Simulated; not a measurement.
**Ba2Re: a trial structure relaxed**

Where does Ba2Re go from the start given, 3R molybdenite type (R3m, No. 160)?


Program: an electronic-structure code. Level of theory: DFT PBE, scalar-relativistic, plane waves, PAW. These are calculated values, not measurements.

**1. The system as given**

The structure is trigonal, space group R3m (No. 160). The conventional cell has a = 3.683 Å, b = 3.683 Å, c = 21.389 Å, α = 90.00°, β = 90.00°, γ = 120.00°. Ba (site symmetry 3m) is surrounded by 3 Re at 2.75 Å. Re (site symmetry 3m) is surrounded by 6 Ba at 2.75 Å.

Coordinates:

```cif
data_structure
_symmetry_space_group_name_H-M 'R3m:H'
_symmetry_Int_Tables_number 160
_cell_length_a 3.6828
_cell_length_b 3.6828
_cell_length_c 21.3886
_cell_angle_alpha 90.000
_cell_angle_beta 90.000
_cell_angle_gamma 120.000
_cell_volume 251.22
loop_
_atom_site_label
_atom_site_type_symbol
_atom_site_symmetry_multiplicity
_atom_site_Wyckoff_symbol
_atom_site_fract_x
_atom_site_fract_y
_atom_site_fract_z
_atom_site_occupancy
Ba1 Ba 3 a 0.00000 0.00000 0.25160 1
Ba2 Ba 3 a 0.33333 0.66667 0.08177 1
Re1 Re 3 a 0.00000 0.00000 0.00000 1
```

This is candidate A: 3R molybdenite type (R3m, No. 160).

**2. A first look at the start (candidate A)**

input.yaml reads:

```yaml
crystal:
  lattice:
    - [1.841378542, 1.0631203969, 7.129538997]
    - [-1.841378542, 1.0631203969, 7.129538997]
    - [0.0, -2.1262407938, 7.129538997]
  atoms:
    - { symbol: Ba, position: [0.7484, 0.7484, 0.7484] }
    - { symbol: Ba, position: [0.5849, 0.5849, 0.5849] }
    - { symbol: Re, position: [0.0, 0.0, 0.0] }
basis:
  ecutwfc: 420
kpoints:
  mp_grid: { grid: [6, 6, 6] }
hamiltonian:
  xc: pbe
scf:
  occupations: { method: gaussian, width: 0.1 }
  lower_state_search: "off"
output:
  forces: true
  stress: true
  eigenvalues: true
```

Command:

```console
$ dft run input.yaml --threads 1 --pin off --max-ram 2560MiB --backend cpu --events-out ev --progress --plain --runs-dir out
```

Output, cut to the lines that bear on the results:

```text
Warning: RAYON_NUM_THREADS=1 ignored (pool sized by the plan → 1); use --threads N
[...]
Pseudopotentials: kind: paw
Pseudopotential: Ba, paw, valence charge 10, recommended cutoff 420 eV (normal), Ba.paw
Pseudopotential: Re, paw, valence charge 15, recommended cutoff 420 eV (normal), Re.paw
Functional definition: PBE
[...]
Crystal: 3 atoms, lattice volume = 83.741 Å³
Basis set: ecut = 420 eV, 1667 PW (Γ), FFT grids on a1−a3, a2−a3, a3, exchange–correlation on 50×50×100 points (8 copies of the dense FFT grid, shifted against one another)
Bands: 22, of which v1, the nominal top of the filled ones, is band 18 counted from 1 (17 counted from 0)
Symmetry: 6 space group operations
[...]
SCF iter   8: F=-22761.731776 eV  HF=-22761.731776 eV  |F-HF|=3.75e-8  |Δ(HF+E_count)|=   2.49e-8  Δρ=4.40e-6  dr2=6.11e-8  ethr=2.86e-10  ⟨swp⟩=4.8  Hψ=3380  notcnv=0
[...]
SCF converged after 8 iterations
Free energy (F): -22761.731776 eV
[...]
E sigma→0 (E₀):  -22761.729740 eV
Entropy (-TS):   -0.004071 eV (-1.357 meV/atom)
Fermi energy:    13.446480 eV
[...]
--- Forces (eV/Å), atoms counted from 1 ---
  atom   1  Ba     0.00000000    -0.00000000     3.60182907
  atom   2  Ba     0.00000000    -0.00000000    -3.64813383
  atom   3  Re     0.00000000    -0.00000000     0.04622758
[...]
--- Stress (GPa, compression-positive) ---
       14.583485       0.000000       0.000000
        0.000000      14.583485      -0.000000
        0.000000      -0.000000      25.671233
  P = ⅓ Tr σ = 18.2794 GPa (182.794 kbar)
--- Band table (eV; the first three rows and the last of 32) ---
[... band rows left out ...]
[...]
```

Wall time 5.3 s (1 thread of Intel Xeon Platinum 8375C at 2.90GHz (Ice Lake), shared host); peak memory 0.39 GiB.

Read-out: pressure 18.3 GPa, largest force 3.65 eV/Å, gap on this mesh none (metal). Stress or forces are large, so a loose relaxation on a coarse mesh comes first.

**3. Coarse relaxation (candidate A)**

input.yaml, as its differences from that of step 2:

```diff
@@ -22 +22,6 @@
   eigenvalues: true
+relax:
+  adjacent_minimum: "off"
+  f_tol: 0.04
+  max_steps: 70
+  cell: { stress_tol: 0.4 }
```

Command:

```console
$ dft run input.yaml --threads 1 --pin off --max-ram 2560MiB --backend cpu --events-out ev --progress --plain --runs-dir out
```

Output:

```text
Warning: RAYON_NUM_THREADS=1 ignored (pool sized by the plan → 1); use --threads N
basis.fft_grid_basis auto: the FFT boxes are laid along the combinations [[1, 0, -1], [0, 1, -1], [0, 0, 1]] of the cell's own vectors, 3.683, 3.683 and 7.440 Å long. The dense box has 25×25×50 points. Along the cell's own vectors, as sized, it would have 50×50×50, 4.00 times as many. Of the 6 symmetry operations that the crystal satisfies within crystal.symmetry.tolerance (time reversal apart; of a slab, those that keep its plane) the dense box along the cell's own vectors carries 6, and the one as laid loses 4 of those. basis.fft_grid_basis: typed keeps the cell's own vectors: state it where this run's energies or levels are differenced outside the engine with another run's, or held beside a run that keeps those vectors.
Engine: dft, x86_64-unknown-linux-gnu
[... 4 set-up lines as earlier in the session ...]
  parameter kappa = 0.804
  parameter beta = 0.06672455060314922
  exchange = pbe_x(kappa = kappa, mu = beta*pi^2/3)
  correlation = pbe_c(beta = beta)
Crystal: 3 atoms, lattice volume = 83.741 Å³
Basis set: ecut = 420 eV, 1667 PW (Γ), FFT grids on a1−a3, a2−a3, a3, exchange–correlation on 50×50×100 points (8 copies of the dense FFT grid, shifted against one another)
Bands: 22, of which v1, the nominal top of the filled ones, is band 18 counted from 1 (17 counted from 0)
[... 1 set-up line as earlier in the session ...]
Space group: R3m (ITA 160), of the structure as read, at distance tolerance 4.4e-5 Å
k-points: 32 of 216 (time reversal used)
Non-local potential: Ba, projectors of the file, l = 0: 3, l = 1: 2, l = 2: 2, l = 3: 2
Non-local potential: Re, projectors of the file, l = 0: 3, l = 1: 2, l = 2: 2, l = 3: 1
PAW form: soft (Blöchl's): semilocal exchange-correlation on the pseudo side does not see the compensation charge
PAW one-centre angular grid: Ba, 194 points (default); XC on 64 Gauss nodes
PAW one-centre angular grid: Re, 590 points (default); XC on 64 Gauss nodes
Initial density: superposition of atomic densities (neutral atoms: chi_scale 0, normalization atom), corrected by the library's trained network
Initial wavefunctions: pseudopotential atomic-orbital guess
Functional: x = pbe(κ = 0.804, μ = 0.2195149727645171), c = pbe(β = 0.06672455060314922)
SCF iter   1: F=—  HF=-22761.755303 eV  |F-HF|=—  |Δ(HF+E_count)|=         —  Δρ=9.08e-3  dr2=1.09e-1  ethr=1.77e-3  ⟨swp⟩=5.8  Hψ=3589  notcnv=0
preconditioner: auto → Resta (q_TF=auto, 2.359 Å⁻¹)  ε∞=5.5  [insulator: Δε(μ)=0.171 eV  Ē_g=9.145 eV  σ=0.100 eV  W_gap=0.63  n_scr=22 (ndim 8)  ℏωp=19.5 eV  f_vac=0.000  D(μ)=0.72/eV (n_scr^D=2)  ε∞_Penn≈5.5]
SCF iter   2: F=—  HF=-22761.735330 eV  |F-HF|=—  |Δ(HF+E_count)|=   2.00e-2  Δρ=4.12e-3  dr2=2.27e-2  ethr=3.10e-4  ⟨swp⟩=2.0  Hψ=1455  notcnv=0
SCF iter   3: F=—  HF=-22761.731718 eV  |F-HF|=—  |Δ(HF+E_count)|=   3.61e-3  Δρ=1.00e-3  dr2=1.26e-3  ethr=6.48e-5  ⟨swp⟩=2.0  Hψ=933  notcnv=0
SCF iter   4: F=—  HF=-22761.731758 eV  |F-HF|=—  |Δ(HF+E_count)|=   3.97e-5  Δρ=2.27e-4  dr2=1.20e-4  ethr=3.59e-6  ⟨swp⟩=2.8  Hψ=1173  notcnv=0
SCF iter   5: F=—  HF=-22761.731769 eV  |F-HF|=—  |Δ(HF+E_count)|=   1.13e-5  Δρ=7.64e-5  dr2=2.10e-5  ethr=3.44e-7  ⟨swp⟩=2.8  Hψ=1210  notcnv=0
SCF iter   6: F=—  HF=-22761.731776 eV  |F-HF|=—  |Δ(HF+E_count)|=   7.47e-6  Δρ=4.43e-5  dr2=9.35e-6  ethr=5.99e-8  ⟨swp⟩=2.0  Hψ=995  notcnv=0
SCF iter   7: F=—  HF=-22761.731776 eV  |F-HF|=—  |Δ(HF+E_count)|=   4.75e-7  Δρ=1.89e-5  dr2=1.44e-6  ethr=2.67e-8  ⟨swp⟩=1.2  Hψ=727  notcnv=0
SCF iter   8: F=-22761.731776 eV  HF=-22761.731776 eV  |F-HF|=3.75e-8  |Δ(HF+E_count)|=   2.46e-8  Δρ=4.40e-6  dr2=6.12e-8  ethr=2.86e-10  ⟨swp⟩=4.8  Hψ=3370  notcnv=0
SCF 1 converged in 8 iterations: F = -22761.731776 eV  dr2 = 6.12e-8
relax step   1: F+E_penalty+E_count = -22761.73177587 eV  Δ(F+E_penalty+E_count) = +0.000e0 eV  max|allowed force component| = 3.648e0 eV/Å  Δτ_max = 0.0000 Å  P = +18.279 GPa  Ω = 83.741 Å³  (8 SCF iters, dr2 threshold 1.00e-7 eV, accepted)
Crystal: 3 atoms, lattice volume = 90.256 Å³
Basis set: ecut = 420 eV, 1777 PW (Γ), FFT grids on a1−a3, a2−a3, a3, exchange–correlation on 50×50×100 points (8 copies of the dense FFT grid, shifted against one another)
Initial density: handed on by an earlier stage of this run
Initial wavefunctions: those handed on with the density
SCF iter   1: F=—  HF=-22764.537484 eV  |F-HF|=—  |Δ(HF+E_count)|=         —  Δρ=6.39e-2  dr2=2.30e1  ethr=3.10e-3  ⟨swp⟩=6.3  Hψ=3561  notcnv=0
preconditioner: auto → Kerker (q_TF=auto, 2.330 Å⁻¹)  [metal: Δε(μ)=0.039 eV  Ē_g=8.824 eV  σ=0.100 eV  W_gap=0.22  n_scr=22 (ndim 8)  ℏωp=18.7 eV  f_vac=0.000  D(μ)=3.31/eV (n_scr^D=30)]
SCF iter   2: F=—  HF=-22763.257516 eV  |F-HF|=—  |Δ(HF+E_count)|=    1.28e0  Δρ=2.28e-2  dr2=3.35e0  ethr=3.10e-3  ⟨swp⟩=3.0  Hψ=1532  notcnv=0  defer=1
SCF iter   3: F=—  HF=-22763.052023 eV  |F-HF|=—  |Δ(HF+E_count)|=   2.05e-1  Δρ=5.60e-3  dr2=4.46e-2  ethr=3.10e-3  ⟨swp⟩=2.2  Hψ=1188  notcnv=0  defer=1
SCF iter   4: F=—  HF=-22763.042369 eV  |F-HF|=—  |Δ(HF+E_count)|=   9.65e-3  Δρ=3.07e-3  dr2=1.97e-2  ethr=1.27e-4  ⟨swp⟩=2.0  Hψ=1413  notcnv=0  defer=1
SCF iter   5: F=—  HF=-22763.040187 eV  |F-HF|=—  |Δ(HF+E_count)|=   2.18e-3  Δρ=8.17e-4  dr2=1.31e-3  ethr=5.64e-5  ⟨swp⟩=1.2  Hψ=719  notcnv=0  defer=1
SCF iter   6: F=—  HF=-22763.040050 eV  |F-HF|=—  |Δ(HF+E_count)|=   1.37e-4  Δρ=2.85e-4  dr2=1.43e-4  ethr=3.73e-6  ⟨swp⟩=2.2  Hψ=1219  notcnv=0  defer=1
SCF iter   7: F=—  HF=-22763.040049 eV  |F-HF|=—  |Δ(HF+E_count)|=   1.99e-6  Δρ=3.30e-5  dr2=1.66e-6  ethr=4.09e-7  ⟨swp⟩=2.3  Hψ=1191  notcnv=0  defer=1
SCF iter   8: F=-22763.040049 eV  HF=-22763.040049 eV  |F-HF|=7.95e-8  |Δ(HF+E_count)|=   4.61e-7  Δρ=1.03e-5  dr2=1.67e-7  ethr=8.57e-10  ⟨swp⟩=8.7  Hψ=4283  notcnv=0
SCF 2 converged in 8 iterations: F = -22763.040049 eV  dr2 = 1.67e-7
relax step   2: F+E_penalty+E_count = -22763.04004889 eV  Δ(F+E_penalty+E_count) = -1.308e0 eV  max|allowed force component| = 6.646e-1 eV/Å  Δτ_max = 0.1950 Å  P = +5.839 GPa  Ω = 90.256 Å³  energy of the carried Pulay correction = -1.028e-3 eV  (8 SCF iters, dr2 threshold 3.00e-7 eV, accepted)
Crystal: 3 atoms, lattice volume = 96.629 Å³
Basis set: ecut = 420 eV, 1915 PW (Γ), FFT grids on a1−a3, a2−a3, a3, exchange–correlation on 50×50×100 points (8 copies of the dense FFT grid, shifted against one another)
iter 1 solved again at ethr=6.02e-5 eV; its pass at ethr=3.10e-3 eV (dr2=2.11e-2 eV) is discarded
SCF iter   1: F=—  HF=-22763.260547 eV  |F-HF|=—  |Δ(HF+E_count)|=         —  Δρ=4.18e-3  dr2=2.13e-2  ethr=6.02e-5  ⟨swp⟩=2.3  Hψ=5280  notcnv=0
preconditioner: auto → Kerker (q_TF=auto, 2.303 Å⁻¹)  [metal: Δε(μ)=0.026 eV  Ē_g=8.679 eV  σ=0.100 eV  W_gap=0.14  n_scr=22 (ndim 8)  ℏωp=18.1 eV  f_vac=0.000  D(μ)=3.72/eV (n_scr^D=30)]
SCF iter   2: F=—  HF=-22763.257900 eV  |F-HF|=—  |Δ(HF+E_count)|=   2.65e-3  Δρ=2.48e-3  dr2=7.91e-3  ethr=6.02e-5  ⟨swp⟩=1.1  Hψ=737  notcnv=0
SCF iter   3: F=—  HF=-22763.256601 eV  |F-HF|=—  |Δ(HF+E_count)|=   1.30e-3  Δρ=4.70e-4  dr2=2.51e-4  ethr=2.26e-5  ⟨swp⟩=2.1  Hψ=1171  notcnv=0
SCF iter   4: F=—  HF=-22763.256580 eV  |F-HF|=—  |Δ(HF+E_count)|=   2.03e-5  Δρ=1.64e-4  dr2=4.96e-5  ethr=7.17e-7  ⟨swp⟩=2.1  Hψ=1301  notcnv=0
SCF iter   5: F=—  HF=-22763.256582 eV  |F-HF|=—  |Δ(HF+E_count)|=   1.43e-6  Δρ=5.49e-5  dr2=5.21e-6  ethr=1.42e-7  ⟨swp⟩=2.4  Hψ=1248  notcnv=0
SCF iter   6: F=-22763.256583 eV  HF=-22763.256583 eV  |F-HF|=3.95e-8  |Δ(HF+E_count)|=   9.29e-7  Δρ=1.25e-5  dr2=2.39e-7  ethr=8.57e-10  ⟨swp⟩=7.3  Hψ=5306  notcnv=0
SCF 3 converged in 6 iterations: F = -22763.256583 eV  dr2 = 2.39e-7
relax step   3: F+E_penalty+E_count = -22763.25658274 eV  Δ(F+E_penalty+E_count) = -2.165e-1 eV  max|allowed force component| = 1.992e-1 eV/Å  Δτ_max = 0.0146 Å  P = +2.693 GPa  Ω = 96.629 Å³  energy of the carried Pulay correction = -1.961e-3 eV  (6 SCF iters, dr2 threshold 3.00e-7 eV, accepted)
[... 13 lines left out ...]
relax step   4: F+E_penalty+E_count = -22763.34893249 eV  Δ(F+E_penalty+E_count) = -9.235e-2 eV  max|allowed force component| = 5.621e-2 eV/Å  Δτ_max = 0.0388 Å  P = +0.815 GPa  Ω = 102.692 Å³  energy of the carried Pulay correction = -2.791e-3 eV  (7 SCF iters, dr2 threshold 3.00e-7 eV, accepted)
[... 12 lines left out ...]
relax step   5: F+E_penalty+E_count = -22763.37515008 eV  Δ(F+E_penalty+E_count) = -2.622e-2 eV  max|allowed force component| = 1.137e-1 eV/Å  Δτ_max = 0.0346 Å  P = +0.527 GPa  Ω = 103.643 Å³  energy of the carried Pulay correction = -2.916e-3 eV  (7 SCF iters, dr2 threshold 3.00e-7 eV, accepted)
[... 15 lines left out ...]
relax step   6: F+E_penalty+E_count = -22763.37840163 eV  Δ(F+E_penalty+E_count) = -3.252e-3 eV  max|allowed force component| = 1.132e-1 eV/Å  Δτ_max = 0.0109 Å  P = -0.346 GPa  Ω = 103.457 Å³  energy of the carried Pulay correction = -2.892e-3 eV  (9 SCF iters, dr2 threshold 3.00e-7 eV, accepted)
[... 12 lines left out ...]
relax step   7: F+E_penalty+E_count = -22763.38096064 eV  Δ(F+E_penalty+E_count) = -2.559e-3 eV  max|allowed force component| = 1.556e-2 eV/Å  Δτ_max = 0.0094 Å  P = +0.042 GPa  Ω = 103.855 Å³  energy of the carried Pulay correction = -2.944e-3 eV  (7 SCF iters, dr2 threshold 3.00e-7 eV, accepted)
[... 11 lines left out ...]
relax step   8: F+E_penalty+E_count = -22763.40166257 eV  Δ(F+E_penalty+E_count) = -2.070e-2 eV  max|allowed force component| = 1.562e-2 eV/Å  Δτ_max = 0.0000 Å  P = +0.364 GPa  Ω = 103.855 Å³  stress off target by 9.47e-1 GPa  SCF on the basis re-selected at this cell (its energy is not comparable with the rows above)  (6 SCF iters)
[... 12 lines left out ...]
relax step   9: F+E_penalty+E_count = -22763.40798093 eV  Δ(F+E_penalty+E_count) = -6.318e-3 eV  max|allowed force component| = 2.108e-2 eV/Å  Δτ_max = 0.0269 Å  P = -0.136 GPa  Ω = 106.590 Å³  energy of the carried Pulay correction = -3.253e-4 eV  (6 SCF iters, dr2 threshold 3.00e-7 eV, accepted)
iter 1 solved again at ethr=1.97e-7 eV; its pass at ethr=3.10e-3 eV (dr2=6.91e-5 eV) is discarded
SCF iter   1: F=—  HF=-22763.408272 eV  |F-HF|=—  |Δ(HF+E_count)|=         —  Δρ=4.17e-5  dr2=4.51e-7  ethr=1.97e-7  ⟨swp⟩=4.0  Hψ=5615  notcnv=0
preconditioner: auto → Kerker (q_TF=auto, 2.266 Å⁻¹)  [metal: Δε(μ)=0.039 eV  Ē_g=8.599 eV  σ=0.100 eV  W_gap=0.22  n_scr=24 (ndim 8)  ℏωp=17.2 eV  f_vac=0.000  D(μ)=2.35/eV (n_scr^D=16)]
SCF iter   2: F=—  HF=-22763.408289 eV  |F-HF|=—  |Δ(HF+E_count)|=   1.76e-5  Δρ=2.17e-5  dr2=2.07e-7  ethr=1.29e-9  ⟨swp⟩=2.0  Hψ=993  notcnv=0
SCF iter   3: F=—  HF=-22763.408290 eV  |F-HF|=—  |Δ(HF+E_count)|=   6.96e-7  Δρ=3.21e-6  dr2=2.71e-8  ethr=5.92e-10  ⟨swp⟩=2.7  Hψ=1273  notcnv=0
iter 4 did not close the SCF: its close was put off for the readings that it lacked (scf_convergence_deferred on its scf_iter line)
SCF iter   4: F=-22763.408290 eV  HF=-22763.408290 eV  |F-HF|=3.38e-10  |Δ(HF+E_count)|=   5.26e-9  Δρ=7.82e-7  dr2=1.14e-9  ethr=7.74e-11  ⟨swp⟩=1.9  Hψ=1037  notcnv=0
iter 5 did not close the SCF: its close was put off for the readings that it lacked (scf_convergence_deferred on its scf_iter line)
SCF iter   5: F=-22763.408290 eV  HF=-22763.408290 eV  |F-HF|=1.09e-11  |Δ(HF+E_count)|=  5.09e-10  Δρ=1.44e-7  dr2=3.84e-11  ethr=3.24e-12  ⟨swp⟩=2.5  Hψ=1093  notcnv=0
SCF iter   6: F=-22763.408290 eV  HF=-22763.408290 eV  |F-HF|=3.64e-12  |Δ(HF+E_count)|=  1.46e-11  Δρ=5.43e-8  dr2=7.10e-12  ethr=1.00e-12  ⟨swp⟩=3.1  Hψ=2148  notcnv=0
SCF 10 converged in 6 iterations: F = -22763.408290 eV  dr2 = 7.10e-12
relax step  10: F+E_penalty+E_count = -22763.40828990 eV  Δ(F+E_penalty+E_count) = -3.090e-4 eV  max|allowed force component| = 2.137e-2 eV/Å  Δτ_max = 0.0000 Å  P = -0.139 GPa  Ω = 106.590 Å³  stress off target by 2.33e-1 GPa  SCF on the basis re-selected at this cell (its energy is not comparable with the rows above)  (6 SCF iters)
basis re-selected at this cell: Δ(F+E_penalty+E_count) = -3.090e-4 eV, ΔP = -0.003 GPa vs the last step (what re-selecting the basis moved, of the pressure what is left beyond the Pulay correction that the steps carried, after the strain that the cell walked since its last selection, with what the two solves' SCF thresholds leave and, on support functions, any second-order correction that the steps lacked; it is no measure of the basis error at this ecutwfc). This SCF's stress stands 2.33e-1 GPa from its target on what of the cell is left free (relax.cell.stress_tol is 4.00e-1 GPa) and its largest allowed force component is 2.14e-2 eV/Å (relax.f_tol is 4.00e-2 eV/Å): within both
SCF converged after 6 iterations
Free energy (F): -22763.408290 eV
Harris-Foulkes:  -22763.408290 eV  (|F-HF|=3.64e-12)
Internal energy: -22763.396551 eV  (E = F + TS)
E sigma→0 (E₀):  -22763.402421 eV
Entropy (-TS):   -0.011738 eV (-3.913 meV/atom)
Fermi energy:    10.356346 eV
--- Per-component energies (eV) ---
  E_band       = -325.509392
  E_kinetic    = 875.674547
  E_local      = -2935.398659  (includes V_loc(G=0)·N_el)
  E_nonlocal   = 171.699486
  E_hartree    = 1175.394002
  E_xc         = -736.422790
  E_vxc        = -571.181461  (∫ρ·V_xc dr)
  E_paw        = -19113.035407  (= ΣΔE_a)
  E_vpaw       = -217.091165  (= ΣTr[D̂ρ^β])
  E_aug_tail   = -0.000080  (compensation charges beyond the density's cutoff)
  E_ewald      = -2201.307650
  E_smearing   = -0.011738  (= −TS)
  E_closure    = -0.000000  (closes the sum)
  Σ components = -22763.408290   (vs F -22763.408290, Δ=0.00e0)
--- Forces (eV/Å), atoms counted from 1 ---
  atom   1  Ba     0.00000000    -0.00000000    -0.02137314
  atom   2  Ba     0.00000000    -0.00000000     0.01909467
  atom   3  Re     0.00000000    -0.00000000     0.00227920
  max |Σ_I F_I| component: 7.22e-7 eV/Å
--- Stress (GPa, compression-positive) ---
       -0.233436       0.000000       0.000000
        0.000000      -0.233436       0.000000
        0.000000       0.000000       0.050055
  P = ⅓ Tr σ = -0.1389 GPa (-1.389 kbar)
--- Band table (eV; the first three rows and the last of 32) ---
  k-point 0: bands = ["-68.8115", "-30.7988", "-30.7988", "-30.5289", "-17.5723", "-17.5389", "-3.1875", "-2.7019", "-2.1248", "-2.1248", "-2.1202", "-2.1202", "6.4587", "8.2582", "9.4311", "9.5388", "9.5388", "9.7591", "9.7591", "10.3288", "12.3836", "13.0408"]
  k-point 1: bands = ["-68.8114", "-30.8059", "-30.8006", "-30.5276", "-17.5172", "-17.4900", "-3.0793", "-2.6664", "-2.5805", "-2.5520", "-2.2262", "-2.2105", "7.0006", "8.6569", "9.0760", "9.4555", "9.8293", "9.8374", "10.3179", "10.5222", "12.0793", "12.7354"]
  k-point 2: bands = ["-68.8110", "-30.8202", "-30.8043", "-30.5251", "-17.4035", "-17.3894", "-3.3872", "-3.3106", "-2.8429", "-2.5862", "-2.4181", "-2.3841", "7.8079", "8.6614", "9.0059", "9.2757", "9.8639", "10.5831", "10.6383", "10.7445", "12.1737", "12.3066"]
  k-point 31: bands = ["-68.8115", "-30.7988", "-30.7988", "-30.5289", "-17.5616", "-17.5498", "-3.0113", "-2.8984", "-2.1281", "-2.1281", "-2.1168", "-2.1168", "6.8556", "8.3146", "8.4841", "9.5344", "9.5344", "9.7646", "9.7646", "10.9551", "12.0449", "12.9734"]
--- Relaxed structure (8 steps of the walk, 8 accepted, 2 SCFs on fresh bases) ---
  F+E_penalty+E_count = -22763.40828990 eV   max|allowed force component| = 2.137e-2 eV/Å   (the final SCF, on the basis selected at the relaxed cell)
  cell:  # Å, volume = 106.5901 Å³
    - [1.8839745630333329, 1.0877132211137024, 8.669142904193842]
    - [-1.8839745630333329, 1.0877132211137024, 8.669142904193842]
    - [4.096560729304745e-33, -2.1754264422274048, 8.669142904193842]
  atoms:
    - { symbol: Ba, position: [0.7522483657211487, 0.7522483657211487, 0.7522483657211487] }
    - { symbol: Ba, position: [0.5810128429513913, 0.5810128429513913, 0.5810128429513913] }
    - { symbol: Re, position: [3.879132745976707e-5, 3.879132745976707e-5, 3.8791327459767074e-5] }
```

It took 64 s on 1 thread of Intel Xeon Platinum 8375C at 2.90GHz (Ice Lake), shared host; peak memory 0.44 GiB.

Relaxation path:

```
step  E - E(step 1) (eV/cell)  largest force component (eV/Å)  pressure (GPa)  volume (Å³)
   1                   0.0000                          3.6481           18.28        83.74
   2                  -1.3083                          0.6646            5.84        90.26
   3                  -1.5248                          0.1992            2.69        96.63
   4                  -1.6172                          0.0562            0.82       102.69
   5                  -1.6434                          0.1137            0.53       103.64
   6                  -1.6466                          0.1132           -0.35       103.46
   7                  -1.6492                          0.0156            0.04       103.86
   8                  -1.6699                          0.0156            0.36       103.86
   9                  -1.6762                          0.0211           -0.14       106.59
  10                  -1.6765                          0.0214           -0.14       106.59
```

Step 1 is the start. Steps 8, 10 each repeat the geometry before them on a plane-wave basis chosen anew, so the energy can jump there without any move.

Lengths and angles in the start's conventional setting:

|  | before | after | change |
| --- | --- | --- | --- |
| a (Å) | 3.683 | 3.768 | +2.3 % |
| b (Å) | 3.683 | 3.768 | +2.3 % |
| c (Å) | 21.389 | 26.007 | +21.6 % |
| volume (Å³/atom) | 27.91 | 35.53 | +27.3 % |
| shortest distance (Å) | 2.753 | 3.112 | +13.0 % |
| space group (0.01 Å) | R3m | R3m | same |

Forces and stress were held to the start's 6 operations: a distortion of lower symmetry was not tested.

(Continued in part 2 of 2.)
